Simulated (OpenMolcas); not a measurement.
# Cr²⁺ among point charges: CASSCF levels and susceptibility

Aim: the splitting of the states of Cr²⁺ in the field of 6 point charges, its lowest levels with spin-orbit coupling and its magnetic susceptibility.

The numbers are computed with OpenMolcas 26.06 (state-averaged CASSCF, spin-orbit coupling by RASSI with atomic mean-field integrals), except any that are marked as measured or tabulated.

1 further run of the same task is left out (it didn't finish).

## 1. Starting point

| Property | Result |
| --- | --- |
| Species | Cr²⁺ (chromium, Z = 24, 22 electrons) |
| Basis | ANO-RCC-VDZP [5s4p2d1f], 34 functions |
| Scalar Hamiltonian | DKH2, point nucleus |
| Inactive shells | 1s 2s 2p 3s 3p |
| Active space | 4 electrons in 5 orbitals (3d) |
| Some configurations of this space | 3d4 |
| Orbitals | optimised for each spin and parity, averaged over all roots |

Outer shells as boxes (Hund's rule):

3d4
```
3d [↑ ][↑ ][↑ ][↑ ][  ]
```

The ion sits among 6 point charges of -2 e arranged as a tetragonal octahedron (D4h), 1.74 Å from the ion, with the axial distance 1.601 Å. The active orbitals were held to one l.

Each step is its own input file, run in one work folder so that later steps find the files of earlier ones. Labels, J, g values, rates, χT and fits are worked out afterwards by a script from the matrices that RASSI stores. The input lists half of the charges; inversion (Group=XYZ) makes the rest.

## 2. One- and two-electron integrals

a.inp

```
&GATEWAY
Coord
1

Cr 0.0 0.0 0.0
Basis=ANO-RCC-VDZP
Group=XYZ
NoMove
AngMom=0.0 0.0 0.0
AMFI
XField
3 Angstrom 0
1.740000 0.000000 0.000000 -2.000000
0.000000 1.740000 0.000000 -2.000000
0.000000 0.000000 1.600800 -2.000000
&SEWARD
```

Started as:

```sh
$ OMP_NUM_THREADS=1 MOLCAS_MEM=1689 MOLCAS_PROJECT=a pymolcas a.inp > a.log
```

The program printed:

```text
Basis set label: CR.ANO-RCC...5S4P2D1F.

      Electronic valence basis set:
      ------------------
      Associated Effective Charge  24.000000 au
      Associated Actual Charge     24.000000 au
      Nuclear Model: Point charge

      Shell  nPrim  nBasis  Cartesian Spherical Contaminant
         s      21       5        X
         p      15       4        X
         d      10       2                 X
         f       6       1                 X
                  Relativistic Douglas-Kroll-Hess integrals:
                    - DKH order of Hamiltonian: 2
                    - DKH order of Properties : 0
                  Atomic mean-field integrals
```

## 3. Reference wave functions, quintets of even parity, 5 roots

a.inp

```
&RASSCF
FileOrb=start.orb
Symmetry=1
Spin=5
nActEl=4 0 0
Inactive=3 6
Ras2=5 0
CIRoot=5 5 1
SDav=5
CIMx=300
Iter=120 100
PrWF=0.3
OrbListing=Nothing
MaxOrb=0
SupSym
1
10 4 5 6 7 8 11 12 13 14 15
0
>>> COPY $Project.JobIph JOB001
```

Started as:

```sh
$ OMP_NUM_THREADS=1 MOLCAS_MEM=1689 MOLCAS_PROJECT=a pymolcas a.inp > a.log
```

start.orb holds the contracted functions of the basis, ordered by shell, or the orbitals of the step before.

The program printed, cut to the lines that bear on the results:

```text
[...]
      Number of active orbitals                  5
[...]
      Spin quantum number                      2.0
[...]
      Active orbitals                            5   0
[...]
      Number of CSFs                             5
      Number of root(s) required                 5
[...]
      Convergence after  9 iterations
[...]
      Natural orbitals and occupation numbers for root  1
      sym 1:   1.000000   1.000000   0.000000   1.000000   1.000000
      Natural orbitals and occupation numbers for root  2
      sym 1:   1.000000   1.000000   1.000000   1.000000   0.000000
      Natural orbitals and occupation numbers for root  3
      sym 1:   1.000000   1.000000   1.000000  -0.000000   1.000000
::    RASSCF root number  1 Total energy:  -1056.48977211
::    RASSCF root number  2 Total energy:  -1056.45899248
::    RASSCF root number  3 Total energy:  -1056.41071218
::    RASSCF root number  4 Total energy:  -1056.41071218
::    RASSCF root number  5 Total energy:  -1056.39421988
```

## 4. Reference wave functions, triplets of even parity, 45 roots

a.inp

```
&RASSCF
FileOrb=start.orb
Symmetry=1
Spin=3
nActEl=4 0 0
Inactive=3 6
Ras2=5 0
CIRoot=45 45 1
SDav=45
CIMx=300
Iter=120 100
PrWF=0.3
OrbListing=Nothing
MaxOrb=0
SupSym
1
10 4 5 6 7 8 11 12 13 14 15
0
>>> COPY $Project.JobIph JOB002
```

The program printed, cut to the lines that bear on the results:

```text
[...]
      Number of active orbitals                  5
[...]
      Spin quantum number                      1.0
[...]
      Active orbitals                            5   0
[...]
      Number of CSFs                            45
      Number of root(s) required                45
[...]
      Convergence after  8 iterations
[...]
      Natural orbitals and occupation numbers for root  1
      sym 1:   1.949844   0.027469   0.022732   0.999978   0.999978
      Natural orbitals and occupation numbers for root  2
      sym 1:   1.922560   0.010758   0.981090   1.017791   0.067800
      Natural orbitals and occupation numbers for root  3
      sym 1:   1.922560   0.010758   0.981090   1.017791   0.067800
::    RASSCF root number  1 Total energy:  -1056.45398011
::    RASSCF root number  2 Total energy:  -1056.44006495
::    RASSCF root number  3 Total energy:  -1056.44006495
[...]
::    RASSCF root number 27 Total energy:  -1056.29283787
::    RASSCF root number 28 Total energy:  -1056.29283787
::    RASSCF root number 29 Total energy:  -1056.28529631
::    RASSCF root number 30 Total energy:  -1056.28529631
```

## 5. Reference wave functions, singlets of even parity, 50 roots

a.inp

```
&RASSCF
FileOrb=start.orb
Symmetry=1
Spin=1
nActEl=4 0 0
Inactive=3 6
Ras2=5 0
CIRoot=50 50 1
SDav=50
CIMx=300
Iter=120 100
PrWF=0.3
OrbListing=Nothing
MaxOrb=0
SupSym
1
10 4 5 6 7 8 11 12 13 14 15
0
>>> COPY $Project.JobIph JOB003
```

Started as:

```sh
$ OMP_NUM_THREADS=1 MOLCAS_MEM=1689 MOLCAS_PROJECT=a pymolcas a.inp > a.log
```

The program printed, cut to the lines that bear on the results:

```text
[...]
      Number of active orbitals                  5
[...]
      Spin quantum number                      0.0
[...]
      Active orbitals                            5   0
[...]
      Number of CSFs                            50
      Number of root(s) required                50
[...]
      Convergence after  8 iterations
[...]
      Natural orbitals and occupation numbers for root  1
      sym 1:   1.892882   0.064990   0.044390   0.998869   0.998869
      Natural orbitals and occupation numbers for root  2
      sym 1:   1.863787   0.043801   0.095655   0.998378   0.998378
      Natural orbitals and occupation numbers for root  3
      sym 1:   0.020378   1.055035   0.112622   1.868150   0.943815
::    RASSCF root number  1 Total energy:  -1056.40991603
::    RASSCF root number  2 Total energy:  -1056.40448316
::    RASSCF root number  3 Total energy:  -1056.39800109
[...]
::    RASSCF root number 27 Total energy:  -1056.24943665
::    RASSCF root number 28 Total energy:  -1056.24874443
::    RASSCF root number 29 Total energy:  -1056.23173494
::    RASSCF root number 30 Total energy:  -1056.22881220
```

## 6. State interaction with spin-orbit coupling

a.inp

```
&RASSI
NrOfJobIphs=3 5 45 50
1 2 3 4 5
1 2 3 4 5 6 7 8 9 10 11 12 13 14 15 16 17 18 19 20 21 22 23 24 25 26 27
28 29 30 31 32 33 34 35 36 37 38 39 40 41 42 43 44 45
1 2 3 4 5 6 7 8 9 10 11 12 13 14 15 16 17 18 19 20 21 22 23 24 25 26 27
28 29 30 31 32 33 34 35 36 37 38 39 40 41 42 43 44 45 46 47 48 49 50
IphNames
JOB001
JOB002
JOB003
EJob
SpinOrbit
DIPRint=1.0
SOCoupling=1000.0
Subsets=2
Property=9
'ANGMOM' 1 'ANGMOM' 2 'ANGMOM' 3 'MLTPL  1' 1 'MLTPL  1' 2 'MLTPL  1' 3
'AMFI' 1 'AMFI' 2 'AMFI' 3
SOProperty=3
'ANGMOM' 1 'ANGMOM' 2 'ANGMOM' 3
```

Started as:

```sh
$ OMP_NUM_THREADS=1 MOLCAS_MEM=1689 MOLCAS_PROJECT=a pymolcas a.inp > a.log
```

The program printed:

```text
SPIN-FREE ENERGIES:
  (Shifted by EMIN (a.u.) =      -1056.4897721091)

 SF State       Relative EMIN(au)   Rel lowest level(eV)    D:o, cm**(-1)      L_eff

     1             0.0000000000        0.0000000000              0.0000         2.0
     2             0.0307796299        0.8375563976           6755.3479         2.0
     6             0.0357920017        0.9739499837           7855.4364         3.9
     7             0.0497071634        1.3526008213          10909.4614         3.9
     8             0.0497071634        1.3526008213          10909.4614         3.9
     3             0.0790599308        2.1513303139          17351.6492         2.0
     4             0.0790599308        2.1513303139          17351.6492         2.0
    51             0.0798560837        2.1729947390          17526.3845         4.7
    52             0.0852889494        2.3208305439          18718.7607         5.0
     9             0.0891988599        2.4272246296          19576.8869         4.7
    53             0.0917710159        2.4972165600          20141.4099         4.7
    54             0.0917710159        2.4972165600          20141.4099         4.7
    10             0.0948375670        2.5806616650          20814.4400         3.7
    11             0.0948375670        2.5806616650          20814.4400         3.7
     5             0.0955522288        2.6001086037          20971.2902         2.0
    12             0.0963288077        2.6212403918          21141.7296         3.7
    55             0.0993782366        2.7042195796          21811.0018         4.9
    13             0.1000784709        2.7232739252          21964.6855         4.1
    14             0.1071036475        2.9144387191          23506.5335         3.8
    15             0.1073371460        2.9207925379          23557.7805         3.8
    16             0.1073371460        2.9207925379          23557.7805         3.8
    17             0.1108698005        3.0169209653          24333.1086         3.8
    56             0.1204342312        3.2771823822          26432.2585         4.1
    18             0.1219566646        3.3186099044          26766.3940         3.8
    57             0.1320717999        3.5938567587          28986.4096         5.1
    58             0.1382893975        3.7630462080          30351.0145         5.4
    19             0.1386980203        3.7741654015          30440.6969         3.5
    20             0.1453737214        3.9558204823          31905.8439         3.7
    21             0.1453737214        3.9558204823          31905.8439         3.7
    22             0.1454767281        3.9586234392          31928.4513         3.5
    59             0.1468110706        3.9949327480          32221.3056         5.2
    60             0.1468110706        3.9949327480          32221.3056         5.2
    61             0.1498738592        4.0782754699          32893.5100         4.8
    62             0.1498738592        4.0782754699          32893.5100         4.8
    63             0.1531470225        4.1673427812          33611.8863         5.0
    23             0.1594245859        4.3381639842          34989.6522         3.8
    24             0.1670118195        4.5446231292          36654.8575         4.3
    25             0.1670118195        4.5446231292          36654.8575         4.3
    26             0.1692829942        4.6064249406          37153.3228         4.1
    64             0.1701083281        4.6288834204          37334.4626         3.3
Eigenvalues of complex Hamiltonian:
   -----------------------------------
  (Shifted by EMIN (a.u.) =      -1056.4897721091)

 SO State       Relative EMIN(au)   Rel lowest level(eV)    D:o, cm**(-1)     J-value

     1            -0.0000838767        0.0000000000              0.0000         2.9
     2            -0.0000715252        0.0003361026              2.7109         2.8
     3            -0.0000715252        0.0003361026              2.7109         2.8
     4            -0.0000346467        0.0013396168             10.8047         2.3
     5            -0.0000346399        0.0013398009             10.8062         2.3
     6             0.0306416236        0.8360834574           6743.4679         1.6
     7             0.0306423325        0.8361027457           6743.6234         1.5
     8             0.0307020119        0.8377267054           6756.7216         2.2
     9             0.0307020119        0.8377267054           6756.7216         2.2
    10             0.0307221162        0.8382737706           6761.1339         2.3
    11             0.0357525309        0.9751583279           7865.1823         3.0
    12             0.0357699410        0.9756320806           7869.0034         2.8
    13             0.0357699410        0.9756320806           7869.0034         2.8
    14             0.0494142474        1.3469125720          10863.5825         3.3
    15             0.0494187242        1.3470343940          10864.5651         3.4
    16             0.0497201108        1.3552355409          10930.7118         3.5
    17             0.0497201108        1.3552355409          10930.7118         3.5
    18             0.0499967144        1.3627623077          10991.4193         3.4
    19             0.0500416030        1.3639837889          11001.2712         3.4
    20             0.0785229856        2.1390016910          17252.2121         2.2
    21             0.0785229856        2.1390016910          17252.2121         2.2
    22             0.0787325657        2.1447046566          17298.2096         2.7
    23             0.0787475901        2.1451134909          17301.5071         2.7
    24             0.0789625304        2.1509623156          17348.6811         2.8
    25             0.0789625304        2.1509623156          17348.6811         2.8
    26             0.0791551054        2.1562025464          17390.9464         2.7
    27             0.0791899890        2.1571517776          17398.6024         2.7
    28             0.0794128583        2.1632163603          17447.5166         2.2
    29             0.0794128583        2.1632163603          17447.5166         2.2
    30             0.0797198084        2.1715688989          17514.8844         2.8
    31             0.0851059422        2.3181330653          18697.0041         2.8
    32             0.0890307264        2.4249318851          19558.3947         3.1
    33             0.0890307264        2.4249318851          19558.3947         3.1
    34             0.0891563021        2.4283489738          19585.9553         3.2
    35             0.0916080276        2.4950638224          20124.0469         4.0
    36             0.0916080276        2.4950638224          20124.0469         4.0
    37             0.0939465981        2.5586995686          20637.3038         2.9
    38             0.0939797627        2.5596020225          20644.5826         2.9
    39             0.0945983376        2.5764343026          20780.3441         3.0
    40             0.0945983376        2.5764343026          20780.3441         3.0
    41             0.0949475035        2.5859355907          20856.9771         2.9
Weights of the five most important spin-orbit-free states for each spin-orbit state.

 SO State  Total energy (au)           Spin-free states, spin, and weights
 -------------------------------------------------------------------------------------------------------
    1        -0.000084       1 2.0  0.9984    6 1.0  0.0012    4 2.0  0.0001    3 2.0  0.0001   26 1.0  0.0000
    2        -0.000072       1 2.0  0.9987    6 1.0  0.0009    4 2.0  0.0001    7 1.0  0.0001    3 2.0  0.0001
    3        -0.000072       1 2.0  0.9987    6 1.0  0.0009    3 2.0  0.0001    8 1.0  0.0001    4 2.0  0.0001
    4        -0.000035       1 2.0  0.9996    8 1.0  0.0001    7 1.0  0.0001    3 2.0  0.0000    4 2.0  0.0000
    5        -0.000035       1 2.0  0.9996    8 1.0  0.0001    7 1.0  0.0001    3 2.0  0.0000    4 2.0  0.0000
    6         0.030642       2 2.0  0.9943    7 1.0  0.0025    8 1.0  0.0025    5 2.0  0.0003    6 1.0  0.0001
    7         0.030642       2 2.0  0.9945    7 1.0  0.0025    8 1.0  0.0025    5 2.0  0.0003   10 1.0  0.0001
    8         0.030702       2 2.0  0.9972    8 1.0  0.0014    7 1.0  0.0010    4 2.0  0.0001    3 2.0  0.0001
    9         0.030702       2 2.0  0.9972    7 1.0  0.0014    8 1.0  0.0010    3 2.0  0.0001    4 2.0  0.0001
   10         0.030722       2 2.0  0.9982    8 1.0  0.0008    7 1.0  0.0008    3 2.0  0.0001    4 2.0  0.0001
   11         0.035753       6 1.0  0.9962    1 2.0  0.0012    8 1.0  0.0007    7 1.0  0.0007   11 1.0  0.0002
   12         0.035770       6 1.0  0.9978    1 2.0  0.0009    8 1.0  0.0003    7 1.0  0.0003   17 1.0  0.0001
```

These steps: 21 s of run time, 1 thread, shared host.

States without spin-orbit coupling:

| state | degeneracy | E (cm-1) | free-ion L (%) |
| --- | --- | --- | --- |
| 5A1 | 1 | 0 | D (100) |
| 5B1 | 1 | 6755 | D (100) |
| 3A2 | 1 | 7855 | H (40) |
| 3E | 2 | 10909 | H (45) |
| 5E | 2 | 17352 | D (100) |
| 1B2 | 1 | 17526 | G (48) |
| 1B1 | 1 | 18719 | I (64) |
| 3A1 | 1 | 19577 | H (76) |
| 1E | 2 | 20141 | G (56) |
| 3E | 2 | 20814 | H (39) |
| 5B2 | 1 | 20971 | D (100) |
| 3B2 | 1 | 21142 | F (53) |
| 1A1 | 1 | 21811 | I (61) |
| 3B1 | 1 | 21965 | H (55) |
| 3A2 | 1 | 23507 | H (52) |
| 3E | 2 | 23558 | F (56) |
| 3A1 | 1 | 24333 | G (84) |
| 1A1 | 1 | 26432 | G (39) |
| 3B1 | 1 | 26766 | F (61) |
| 1B2 | 1 | 28986 | I (58) |
| 1B1 | 1 | 30351 | I (77) |
| 3A1 | 1 | 30441 | G (54) |
| 3E | 2 | 31906 | H (33) |
| 3B1 | 1 | 31928 | G (71) |

With spin-orbit coupling:

```csv
E (cm-1),Degeneracy,Label,2S+1,g
0.0,1,A1,5,
2.7,2,E,5,0.00 0.00 4.00
10.8,2,,5,0.00 0.00 8.01
6743,1,A1,5,
6744,1,A2,5,
6757,2,E,5,0.00 0.00 3.93
6761,1,B1,5,
7865,1,A1,3,
7869,2,E,3,0.00 0.00 3.99
10864,1,A1,3,
10865,1,A2,3,
10931,2,E,3,0.00 0.00 2.58
10991,1,B2,3,
11001,1,B1,3,
17252,2,E,5,0.00 0.00 6.00
17298,1,A1,5,
17302,1,A2,5,
17349,2,E,5,0.00 0.00 1.99
17391,1,B2,5,
17399,1,B1,5,
17448,2,E,5,0.00 0.00 9.99
17515,1,B2,1,
18697,1,B1,1,
19558,2,E,3,0.00 0.00 3.66
```

The table of states holds 24 of 76 computed; the rest, higher up, is left out. Principal g values are given for doublets only; a zero marks a field direction without first-order Zeeman splitting.

Powder χT (cm³ K/mol): 2.20 at 2 K, 2.70 at 5 K, 2.87 at 10 K, 2.94 at 20 K, 2.96 at 50 K, 2.97 at 100 K, 2.97 at 150 K, 2.98 at 200 K, 2.98 at 250 K, 2.98 at 300 K.

## 7. Results

| quantity | value |
| --- | --- |
| method | CASSCF |
| spin-free ground state | 5A1, 1-fold in its orbital part |
| first state of the same spin within the active space | 5B1 at 6760 cm⁻¹ |
| lowest level | 1-fold A1 |
| next level | 2.7 cm⁻¹ |
| χT at 300 K | 2.98 cm³ K/mol |
| effective moment at 300 K | 4.88 μB |

What this shows: The spin-free ground state (5A1) comes to 100 % from free-ion D terms and keeps the highest spin of the shell. χT at 300 K is 2.98, against 3.01 cm³ K/mol for the spin alone; near agreement at one temperature doesn't show that the orbital moment is quenched. An active space of the d shell alone favours high spin; real ions in strong fields can be low spin. The field of point charges can differ much from that of real complexes. With metal d orbitals alone active, the gaps between spin states are rough; where two lie within a few thousand cm-1, their order is open. Point charges carry no covalency, so the field is a model and not that of real ligands.

Run time: the OpenMolcas run behind this took 21 s (wall time) on one thread (processor not recorded).
